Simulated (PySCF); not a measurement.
**GaH₅OSi: NMR shifts and electronic excitations at several levels of theory**

How much do the NMR shifts and electronic excitations of GaH₅OSi (`[SiH3][O][GaH2]`) depend on the level of theory, and what does each level cost?

The runs use PySCF 2.14.0, with density-fitted response routines of our own; the level of theory stands in each step. All values are computed, except where a source is named. Atoms count from 0, in the outputs and in this text.

## Step 1: The starting structure

8 atoms, charge 0, multiplicity 1; geometry from: GFN2-xTB. The atoms were then displaced at random by about 0.01 Å, so the start is not that level's minimum.

Bonds of the start (Å): Si0–O1 1.67, O1–Ga2 1.74, Si0–H3 1.47, Si0–H4 1.46, Si0–H5 1.44, Ga2–H6 1.53, Ga2–H7 1.54.

## Step 2: Geometry optimisation at PBE0-D3(BJ)/def2-SVP

Job settings and geometry (Å):

```
{"job": {"xc": "PBE0", "basis": "def2-SVP", "d3": "d3bj", "grid": 1, "shake": 0.01, "kind": "geom"}, "charge": 0, "multiplicity": 1}
Si     1.430640    -0.423440     0.277930
O     -0.148770     0.044530    -0.012740
Ga    -1.801440     0.505820    -0.317890
H      2.073080    -0.588220    -1.038280
H      2.029550     0.684970     1.018270
H      1.344350    -1.635940     1.044000
H     -2.507360    -0.223720    -1.457780
H     -2.364920     1.616850     0.589520
```

Launch:

```bash
> OMP_NUM_THREADS=1 python probes_run.py task.json out
```

This one command runs all jobs of the session in turn.

The log of the run:

```text
step   0  E = -2291.75250243  max force = 0.037149
step   1  E = -2291.75742999  max force = 0.017380
step   2  E = -2291.75845634  max force = 0.003401
step   3  E = -2291.75851816  max force = 0.001248
step   4  E = -2291.75854820  max force = 0.001680
step   5  E = -2291.75866743  max force = 0.003978
step   6  E = -2291.75885554  max force = 0.006047
step   7  E = -2291.75902738  max force = 0.005750
step   8  E = -2291.75920330  max force = 0.003575
step   9  E = -2291.75933931  max force = 0.002144
step  10  E = -2291.75937365  max force = 0.000853
step  11  E = -2291.75940210  max force = 0.000427
step  12  E = -2291.75940778  max force = 0.000301
optimisation converged
```

Run time: 32 s. Hardware: 1 thread of Arm Neoverse V2, shared host; peak memory 0.38 GiB.

Relaxation path:

```csv
step,energy from step 0 (eV),largest force component (eV/Å)
0,0.0000,1.9103
1,-0.1341,0.8937
2,-0.1620,0.1749
3,-0.1637,0.0642
4,-0.1645,0.0864
5,-0.1678,0.2046
6,-0.1729,0.3109
7,-0.1776,0.2957
8,-0.1823,0.1838
9,-0.1860,0.1102
10,-0.1870,0.0439
11,-0.1877,0.0220
12,-0.1879,0.0155
```

Close pairs (by a distance rule), those that changed most:

```csv
bond,before (Å),after (Å),change (Å)
Si0–H5,1.437,1.496,+0.059
O1–Ga2,1.743,1.787,+0.044
Si0–H4,1.461,1.500,+0.038
Ga2–H6,1.526,1.558,+0.031
Ga2–H7,1.541,1.564,+0.023
Si0–H3,1.474,1.494,+0.020
Si0–O1,1.673,1.653,-0.020
```

The next job starts from the end point, and lists it.

```csv
at the end point,value
point group (found at 0.08 Å tolerance),C1
"rotational constants (GHz, main isotopes)","36.209, 2.031, 1.967"
dipole moment (D),1.33
```

## Step 3: NMR shieldings: PBE0/6-31G*

Job settings and geometry (Å):

```
{"job": {"kind": "nmr", "xc": "PBE0", "basis": "6-31G*", "pop": true}, "charge": 0, "multiplicity": 1}
Si     1.445705    -0.374086     0.324795
O     -0.002743    -0.400818    -0.470351
Ga    -1.580315     0.436857    -0.529703
H      2.565290    -0.487465    -0.658011
H      1.622419     0.899106     1.097444
H      1.535661    -1.518206     1.283983
H     -2.534002    -0.088932    -1.643497
H     -1.793092     1.571249     0.525473
```

With the program's defaults for keys left out, this is: GIAO PBE0/6-31G* NMR shielding, non-relativistic, gas phase.

The log of the run:

```text
coarse grid: 31368 points
cycle   1  E = -2291.7032545425  dE = -4.503e-01  |g| = 9.006e-01  |ddm| = 2.546e+00
cycle   2  E = -2291.0388719998  dE =  6.644e-01  |g| = 1.960e+00  |ddm| = 2.009e+00
cycle   3  E = -2291.8393544875  dE = -8.005e-01  |g| = 1.989e-01  |ddm| = 1.583e+00
cycle   4  E = -2291.8455052926  dE = -6.151e-03  |g| = 9.621e-02  |ddm| = 1.916e-01
cycle   5  E = -2291.8464364502  dE = -9.312e-04  |g| = 1.042e-02  |ddm| = 4.736e-02
cycle   6  E = -2291.8464716663  dE = -3.522e-05  |g| = 1.733e-03  |ddm| = 1.498e-02
cycle   7  E = -2291.8464725165  dE = -8.502e-07  |g| = 2.379e-04  |ddm| = 2.309e-03
final grid: 63288 points
cycle   8  E = -2291.8464759482  dE = -1.219e-08  |g| = 2.767e-04  |ddm| = 7.174e-04
cycle   9  E = -2291.8464759184  dE =  2.977e-08  |g| = 4.902e-04  |ddm| = 5.931e-04
cycle  10  E = -2291.8464759656  dE = -4.717e-08  |g| = 3.820e-05  |ddm| = 3.484e-04
cycle  11  E = -2291.8464759659  dE = -3.752e-10  |g| = 1.254e-05  |ddm| = 4.957e-05
converged SCF energy = -2291.8464759659

GIAO shielding tensors (ppm)
atom      isotropic    diamagn.    paramagn.     s11        s22        s33       span
  0 Si     428.232     879.247    -451.015    386.030    392.052    506.614    120.584
  1 O      228.036     387.159    -159.123     69.087    233.318    381.704    312.617
  2 Ga    1572.230    2641.092   -1068.861   1468.935   1478.778   1768.978    300.043
  3 H       26.568      28.551      -1.983     23.353     24.860     31.491      8.139
  4 H       26.475      29.350      -2.875     23.258     25.069     31.099      7.841
  5 H       26.574      28.784      -2.210     23.268     24.888     31.567      8.300
  6 H       25.810      27.348      -1.538     19.759     20.105     37.567     17.808
  7 H       25.635      27.740      -2.105     19.768     20.112     37.024     17.256
```

It took 4.7 s on 1 thread of Arm Neoverse V2, shared host; peak memory 0.39 GiB.

Shifts follow as δ = σ(reference) − σ, with reference shieldings (ppm) from runs at the same level and on the same kind of geometry: 1H TMS 31.96, 29Si TMS 418.1, 17O H2O 324.2, 71Ga GaH4- 1880. The references are single molecules in the gas phase, so shifts against H2O, NH3, PH3, H3PO4 or CFCl3 are not on the usual liquid scales and can be off by tens of ppm. Shifts against hydride references such as AlH4− lie on their own scale. Atoms listed in one row are averaged.

```csv
atoms,environment,σ (ppm),δ (ppm)
"H6, H7",hydrogen on a Ga bonded to O,25.72,6.24
"H3, H4, H5",hydrogen on a silicon bonded to O,26.54,5.42
Si0,"silicon bonded to O, 3 H",428.2,-10.1
O1,"oxygen bonded to Ga, Si",228.0,96.1
Ga2,"Ga bonded to O, 2 H",1572,308
```

Charges from the same density, by scheme (e):

```csv
atoms,Mulliken,IAO,Hirshfeld,ESP fit
Si0,0.61,0.83,0.34,0.56
O1,-0.69,-0.82,-0.37,-0.53
Ga2,0.25,0.67,0.47,0.69
```

Mayer bond orders: Si0–O1 0.97, O1–Ga2 0.96.

## Step 4: Nuclear shieldings: PBE0/def2-SVP

Settings changed since step 3:

```diff
@@ -1,2 +1,2 @@
-{"job": {"kind": "nmr", "xc": "PBE0", "basis": "6-31G*", "pop": true}, "charge": 0, "multiplicity": 1}
+{"job": {"kind": "nmr", "xc": "PBE0", "basis": "def2-SVP", "pop": true}, "charge": 0, "multiplicity": 1}
 Si     1.445705    -0.374086     0.324795
```

With the program's defaults for keys left out, this is: GIAO PBE0/def2-SVP NMR shielding, non-relativistic, gas phase.

The log of the run:

```text
coarse grid: 31368 points
cycle   1  E = -2291.6142735249  dE = -4.784e-01  |g| = 8.890e-01  |ddm| = 2.644e+00
cycle   2  E = -2290.9903060306  dE =  6.240e-01  |g| = 1.911e+00  |ddm| = 2.050e+00
cycle   3  E = -2291.7481275846  dE = -7.578e-01  |g| = 1.932e-01  |ddm| = 1.619e+00
cycle   4  E = -2291.7542668266  dE = -6.139e-03  |g| = 9.070e-02  |ddm| = 2.006e-01
cycle   5  E = -2291.7551789604  dE = -9.121e-04  |g| = 1.030e-02  |ddm| = 5.139e-02
cycle   6  E = -2291.7552122952  dE = -3.333e-05  |g| = 1.606e-03  |ddm| = 1.539e-02
cycle   7  E = -2291.7552130071  dE = -7.119e-07  |g| = 2.610e-04  |ddm| = 2.328e-03
final grid: 63288 points
cycle   8  E = -2291.7551847885  dE = -4.624e-09  |g| = 3.599e-04  |ddm| = 7.959e-04
cycle   9  E = -2291.7551847306  dE =  5.788e-08  |g| = 6.610e-04  |ddm| = 8.015e-04
cycle  10  E = -2291.7551848170  dE = -8.635e-08  |g| = 3.930e-05  |ddm| = 4.872e-04
cycle  11  E = -2291.7551848174  dE = -3.802e-10  |g| = 1.275e-05  |ddm| = 5.016e-05
converged SCF energy = -2291.7551848174

GIAO shielding tensors (ppm)
atom      isotropic    diamagn.    paramagn.     s11        s22        s33       span
  0 Si     449.619     878.506    -428.887    407.760    412.861    528.236    120.477
  1 O      234.749     390.975    -156.227     85.554    234.194    384.498    298.943
  2 Ga    1481.196    2638.126   -1156.930   1326.958   1412.799   1703.830    376.872
  3 H       26.175      28.451      -2.276     23.046     24.454     31.025      7.979
  4 H       26.055      29.386      -3.331     22.981     24.754     30.429      7.449
  5 H       26.168      28.761      -2.593     22.973     24.463     31.068      8.094
  6 H       25.743      27.490      -1.748     20.027     20.179     37.022     16.996
  7 H       25.619      27.983      -2.364     20.217     20.286     36.354     16.136
```

Wall time 4.8 s (1 thread of Arm Neoverse V2, shared host); peak memory 0.43 GiB.

In short: δ Si0 -42.4, O1 108.3, Ga2 338, H6 5.66, H3 5.21 ppm (means over like atoms).

## Step 5: Nuclear shieldings: PBE0/def2-TZVP

Settings changed since step 4:

```diff
@@ -1,2 +1,2 @@
-{"job": {"kind": "nmr", "xc": "PBE0", "basis": "def2-SVP", "pop": true}, "charge": 0, "multiplicity": 1}
+{"job": {"kind": "nmr", "xc": "PBE0", "basis": "def2-TZVP", "pop": true}, "charge": 0, "multiplicity": 1}
 Si     1.445705    -0.374086     0.324795
```

Method: GIAO PBE0/def2-TZVP NMR shielding, non-relativistic, gas phase.

The log of the run:

```text
coarse grid: 31368 points
cycle   1  E = -2292.0347863020  dE = -4.489e-01  |g| = 1.094e+00  |ddm| = 2.100e+00
cycle   2  E = -2291.3050124336  dE =  7.298e-01  |g| = 2.200e+00  |ddm| = 1.633e+00
cycle   3  E = -2292.1856723435  dE = -8.807e-01  |g| = 3.177e-01  |ddm| = 1.305e+00
cycle   4  E = -2292.2015772029  dE = -1.590e-02  |g| = 1.035e-01  |ddm| = 2.046e-01
cycle   5  E = -2292.2025346661  dE = -9.575e-04  |g| = 1.658e-02  |ddm| = 5.114e-02
cycle   6  E = -2292.2026000028  dE = -6.534e-05  |g| = 3.689e-03  |ddm| = 1.622e-02
cycle   7  E = -2292.2026026913  dE = -2.689e-06  |g| = 3.761e-04  |ddm| = 2.932e-03
final grid: 63288 points
cycle   8  E = -2292.2025872517  dE = -7.673e-08  |g| = 2.379e-04  |ddm| = 9.188e-04
cycle   9  E = -2292.2025872461  dE =  5.594e-09  |g| = 3.259e-04  |ddm| = 3.902e-04
cycle  10  E = -2292.2025872652  dE = -1.912e-08  |g| = 7.554e-05  |ddm| = 1.969e-04
cycle  11  E = -2292.2025872662  dE = -9.873e-10  |g| = 1.816e-05  |ddm| = 4.874e-05
converged SCF energy = -2292.2025872662

GIAO shielding tensors (ppm)
atom      isotropic    diamagn.    paramagn.     s11        s22        s33       span
  0 Si     370.837     878.189    -507.352    320.358    328.530    463.623    143.265
  1 O      226.081     375.878    -149.797     85.415    221.439    371.389    285.973
  2 Ga    1392.213    2641.697   -1249.484   1224.041   1336.002   1616.597    392.556
  3 H       26.029      28.606      -2.577     23.125     24.239     30.722      7.596
  4 H       25.916      29.339      -3.423     22.929     24.426     30.391      7.462
  5 H       26.022      28.848      -2.826     23.110     24.161     30.794      7.684
  6 H       25.829      27.552      -1.722     20.319     20.380     36.789     16.470
  7 H       25.662      27.883      -2.221     20.286     20.503     36.198     15.911
```

It took 9.9 s on 1 thread of Arm Neoverse V2, shared host; peak memory 0.7 GiB.

This run: δ Si0 -39.3, O1 106.5, Ga2 354, H6 5.74, H3 5.49 ppm (means over like atoms).

## Step 6: Shielding tensors: PBE0/cc-pVDZ

Settings changed since step 5:

```diff
@@ -1,2 +1,2 @@
-{"job": {"kind": "nmr", "xc": "PBE0", "basis": "def2-TZVP", "pop": true}, "charge": 0, "multiplicity": 1}
+{"job": {"kind": "nmr", "xc": "PBE0", "basis": "cc-pVDZ", "pop": true}, "charge": 0, "multiplicity": 1}
 Si     1.445705    -0.374086     0.324795
```

Method: GIAO PBE0/cc-pVDZ NMR shielding, non-relativistic, gas phase.

The log of the run:

```text
coarse grid: 31368 points
cycle   1  E = -2291.9852456001  dE = -4.218e-01  |g| = 8.019e-01  |ddm| = 4.908e+00
cycle   2  E = -2291.3759912563  dE =  6.093e-01  |g| = 1.829e+00  |ddm| = 3.301e+00
cycle   3  E = -2292.1115987391  dE = -7.356e-01  |g| = 9.169e-02  |ddm| = 2.313e+00
cycle   4  E = -2292.1139752605  dE = -2.377e-03  |g| = 3.063e-02  |ddm| = 2.935e-01
cycle   5  E = -2292.1142486130  dE = -2.734e-04  |g| = 2.459e-03  |ddm| = 9.757e-02
cycle   6  E = -2292.1142507210  dE = -2.108e-06  |g| = 5.924e-04  |ddm| = 8.949e-03
final grid: 63288 points
cycle   7  E = -2292.1142205730  dE = -6.787e-08  |g| = 3.997e-04  |ddm| = 2.989e-03
cycle   8  E = -2292.1142205796  dE = -6.567e-09  |g| = 4.040e-04  |ddm| = 2.170e-03
cycle   9  E = -2292.1142206152  dE = -3.560e-08  |g| = 1.511e-04  |ddm| = 9.891e-04
cycle  10  E = -2292.1142206196  dE = -4.381e-09  |g| = 8.161e-06  |ddm| = 2.024e-04
cycle  11  E = -2292.1142206196  dE = -1.228e-11  |g| = 1.113e-06  |ddm| = 1.966e-05
converged SCF energy = -2292.1142206196

GIAO shielding tensors (ppm)
atom      isotropic    diamagn.    paramagn.     s11        s22        s33       span
  0 Si     450.132     880.190    -430.058    407.924    414.884    527.587    119.663
  1 O      235.412     385.493    -150.081     79.286    237.277    389.674    310.388
  2 Ga    1571.248    2638.660   -1067.412   1427.425   1532.187   1754.132    326.707
  3 H       26.113      28.622      -2.508     22.811     24.390     31.139      8.328
  4 H       26.053      29.413      -3.360     22.802     24.737     30.620      7.817
  5 H       26.124      28.871      -2.747     22.766     24.406     31.200      8.434
  6 H       25.574      27.498      -1.924     19.783     19.948     36.993     17.210
  7 H       25.460      27.871      -2.410     19.979     20.066     36.335     16.356
```

It took 5.4 s on 1 thread of Arm Neoverse V2, shared host; peak memory 0.45 GiB.

In short: δ Si0 -31.5, O1 107.9, Ga2 321, H6 5.77, H3 5.19 ppm (means over like atoms).

## Step 7: Nuclear shieldings: PBE0/cc-pVTZ

Settings changed since step 6:

```diff
@@ -1,2 +1,2 @@
-{"job": {"kind": "nmr", "xc": "PBE0", "basis": "cc-pVDZ", "pop": true}, "charge": 0, "multiplicity": 1}
+{"job": {"kind": "nmr", "xc": "PBE0", "basis": "cc-pVTZ", "pop": true}, "charge": 0, "multiplicity": 1}
 Si     1.445705    -0.374086     0.324795
```

Level: GIAO PBE0/cc-pVTZ NMR shielding, non-relativistic, gas phase.

The log of the run:

```text
coarse grid: 31368 points
cycle   1  E = -2292.0850667442  dE = -4.453e-01  |g| = 9.389e-01  |ddm| = 7.488e+00
cycle   2  E = -2291.3979682400  dE =  6.871e-01  |g| = 2.011e+00  |ddm| = 7.420e+00
cycle   3  E = -2292.2264363151  dE = -8.285e-01  |g| = 2.089e-01  |ddm| = 5.066e+00
cycle   4  E = -2292.2342100287  dE = -7.774e-03  |g| = 8.489e-02  |ddm| = 1.168e+00
cycle   5  E = -2292.2350576765  dE = -8.476e-04  |g| = 1.183e-02  |ddm| = 4.703e-01
cycle   6  E = -2292.2350923643  dE = -3.469e-05  |g| = 2.831e-03  |ddm| = 5.548e-02
cycle   7  E = -2292.2350940369  dE = -1.673e-06  |g| = 3.140e-04  |ddm| = 7.862e-03
final grid: 63288 points
cycle   8  E = -2292.2351303344  dE = -6.651e-08  |g| = 2.500e-04  |ddm| = 3.473e-03
cycle   9  E = -2292.2351303229  dE =  1.156e-08  |g| = 3.764e-04  |ddm| = 1.403e-03
cycle  10  E = -2292.2351303487  dE = -2.581e-08  |g| = 6.861e-05  |ddm| = 6.377e-04
cycle  11  E = -2292.2351303496  dE = -8.836e-10  |g| = 1.244e-05  |ddm| = 2.293e-04
converged SCF energy = -2292.2351303496

GIAO shielding tensors (ppm)
atom      isotropic    diamagn.    paramagn.     s11        s22        s33       span
  0 Si     392.325     883.939    -491.613    342.161    350.955    483.860    141.699
  1 O      232.211     368.615    -136.404     85.805    229.391    381.438    295.633
  2 Ga    1463.802    2638.487   -1174.686   1315.312   1405.103   1670.990    355.678
  3 H       26.041      28.617      -2.575     23.012     24.286     30.826      7.815
  4 H       25.916      29.433      -3.518     22.834     24.452     30.461      7.627
  5 H       26.034      28.904      -2.870     22.993     24.211     30.898      7.905
  6 H       25.770      27.503      -1.732     20.231     20.275     36.806     16.575
  7 H       25.605      27.885      -2.280     20.176     20.422     36.216     16.039
```

Wall time 13 s (1 thread of Arm Neoverse V2, shared host); peak memory 0.87 GiB.

Key values: δ Si0 -32.3, O1 102.6, Ga2 338, H6 5.60, H3 5.29 ppm (means over like atoms).

## Step 8: NMR shieldings: PBE0/aug-cc-pVDZ

Settings changed since step 7:

```diff
@@ -1,2 +1,2 @@
-{"job": {"kind": "nmr", "xc": "PBE0", "basis": "cc-pVTZ", "pop": true}, "charge": 0, "multiplicity": 1}
+{"job": {"kind": "nmr", "xc": "PBE0", "basis": "aug-cc-pVDZ", "pop": true}, "charge": 0, "multiplicity": 1}
 Si     1.445705    -0.374086     0.324795
```

Level: GIAO PBE0/aug-cc-pVDZ NMR shielding, non-relativistic, gas phase.

The log of the run:

```text
coarse grid: 31368 points
cycle   1  E = -2291.9940326041  dE = -4.287e-01  |g| = 8.052e-01  |ddm| = 5.959e+00
cycle   2  E = -2291.3836172579  dE =  6.104e-01  |g| = 1.834e+00  |ddm| = 3.895e+00
cycle   3  E = -2292.1200278612  dE = -7.364e-01  |g| = 9.886e-02  |ddm| = 2.702e+00
cycle   4  E = -2292.1225915067  dE = -2.564e-03  |g| = 3.539e-02  |ddm| = 4.667e-01
cycle   5  E = -2292.1229065628  dE = -3.151e-04  |g| = 3.192e-03  |ddm| = 1.359e-01
cycle   6  E = -2292.1229097851  dE = -3.222e-06  |g| = 9.261e-04  |ddm| = 1.463e-02
final grid: 63288 points
cycle   7  E = -2292.1228806616  dE = -1.358e-07  |g| = 6.826e-04  |ddm| = 5.716e-03
cycle   8  E = -2292.1228807082  dE = -4.662e-08  |g| = 5.605e-04  |ddm| = 3.894e-03
cycle   9  E = -2292.1228807828  dE = -7.466e-08  |g| = 1.201e-04  |ddm| = 1.685e-03
cycle  10  E = -2292.1228807858  dE = -2.994e-09  |g| = 7.028e-06  |ddm| = 1.848e-04
cycle  11  E = -2292.1228807859  dE = -2.092e-11  |g| = 1.785e-06  |ddm| = 3.256e-05
converged SCF energy = -2292.1228807859

GIAO shielding tensors (ppm)
atom      isotropic    diamagn.    paramagn.     s11        s22        s33       span
  0 Si     449.319     887.904    -438.585    400.844    408.771    538.341    137.497
  1 O      237.727     392.426    -154.699     95.139    238.833    379.209    284.070
  2 Ga    1567.628    2639.701   -1072.074   1415.817   1520.922   1766.144    350.327
  3 H       26.044      27.643      -1.599     22.785     24.384     30.963      8.178
  4 H       25.917      28.886      -2.969     22.588     24.574     30.587      7.999
  5 H       26.035      27.960      -1.925     22.747     24.315     31.042      8.295
  6 H       25.634      27.124      -1.490     20.027     20.107     36.768     16.740
  7 H       25.460      27.525      -2.065     19.986     20.187     36.207     16.221
```

It took 9 s on 1 thread of Arm Neoverse V2, shared host; peak memory 0.66 GiB.

In short: δ Si0 -32.6, O1 98.2, Ga2 307, H6 5.85, H3 5.40 ppm (means over like atoms).

## Step 9: Nuclear shieldings: PBE0/pcSseg-0

Settings changed since step 8:

```diff
@@ -1,2 +1,2 @@
-{"job": {"kind": "nmr", "xc": "PBE0", "basis": "aug-cc-pVDZ", "pop": true}, "charge": 0, "multiplicity": 1}
+{"job": {"kind": "nmr", "xc": "PBE0", "basis": "pcSseg-0", "pop": true}, "charge": 0, "multiplicity": 1}
 Si     1.445705    -0.374086     0.324795
```

Level: GIAO PBE0/pcSseg-0 NMR shielding, non-relativistic, gas phase.

The log of the run:

```text
coarse grid: 31368 points
cycle   1  E = -2289.2740662885  dE = -9.120e-01  |g| = 7.874e-01  |ddm| = 2.686e+00
cycle   2  E = -2288.6855580991  dE =  5.885e-01  |g| = 1.806e+00  |ddm| = 2.619e+00
cycle   3  E = -2289.3894450763  dE = -7.039e-01  |g| = 1.046e-01  |ddm| = 2.094e+00
cycle   4  E = -2289.3925446295  dE = -3.100e-03  |g| = 3.106e-02  |ddm| = 2.185e-01
cycle   5  E = -2289.3928354189  dE = -2.908e-04  |g| = 2.815e-03  |ddm| = 4.753e-02
cycle   6  E = -2289.3928375698  dE = -2.151e-06  |g| = 4.019e-04  |ddm| = 4.345e-03
final grid: 63288 points
cycle   7  E = -2289.3928623668  dE = -5.098e-08  |g| = 2.455e-04  |ddm| = 1.092e-03
cycle   8  E = -2289.3928623699  dE = -3.033e-09  |g| = 2.356e-04  |ddm| = 6.009e-04
cycle   9  E = -2289.3928623796  dE = -9.713e-09  |g| = 1.010e-04  |ddm| = 3.140e-04
cycle  10  E = -2289.3928623815  dE = -1.954e-09  |g| = 3.877e-06  |ddm| = 9.902e-05
cycle  11  E = -2289.3928623816  dE = -4.547e-12  |g| = 1.261e-06  |ddm| = 9.163e-06
converged SCF energy = -2289.3928623816

GIAO shielding tensors (ppm)
atom      isotropic    diamagn.    paramagn.     s11        s22        s33       span
  0 Si     409.428     876.501    -467.073    348.050    356.037    524.195    176.145
  1 O      257.985     398.216    -140.231     30.599    274.160    469.197    438.598
  2 Ga    1513.416    2631.819   -1118.403   1352.931   1506.927   1680.390    327.459
  3 H       26.993      28.395      -1.402     22.943     25.296     32.740      9.797
  4 H       27.025      28.592      -1.567     23.103     25.818     32.154      9.051
  5 H       27.025      28.446      -1.421     22.846     25.448     32.781      9.936
  6 H       26.453      28.556      -2.103     20.832     21.133     37.394     16.561
  7 H       26.459      28.524      -2.066     20.972     21.660     36.744     15.772
```

It took 3.1 s on 1 thread of Arm Neoverse V2, shared host; peak memory 0.41 GiB.

This run: δ Si0 -60.9, O1 79.9, Ga2 401, H6 6.38, H3 5.82 ppm (means over like atoms).

(Part 1 of 2 ends here.)
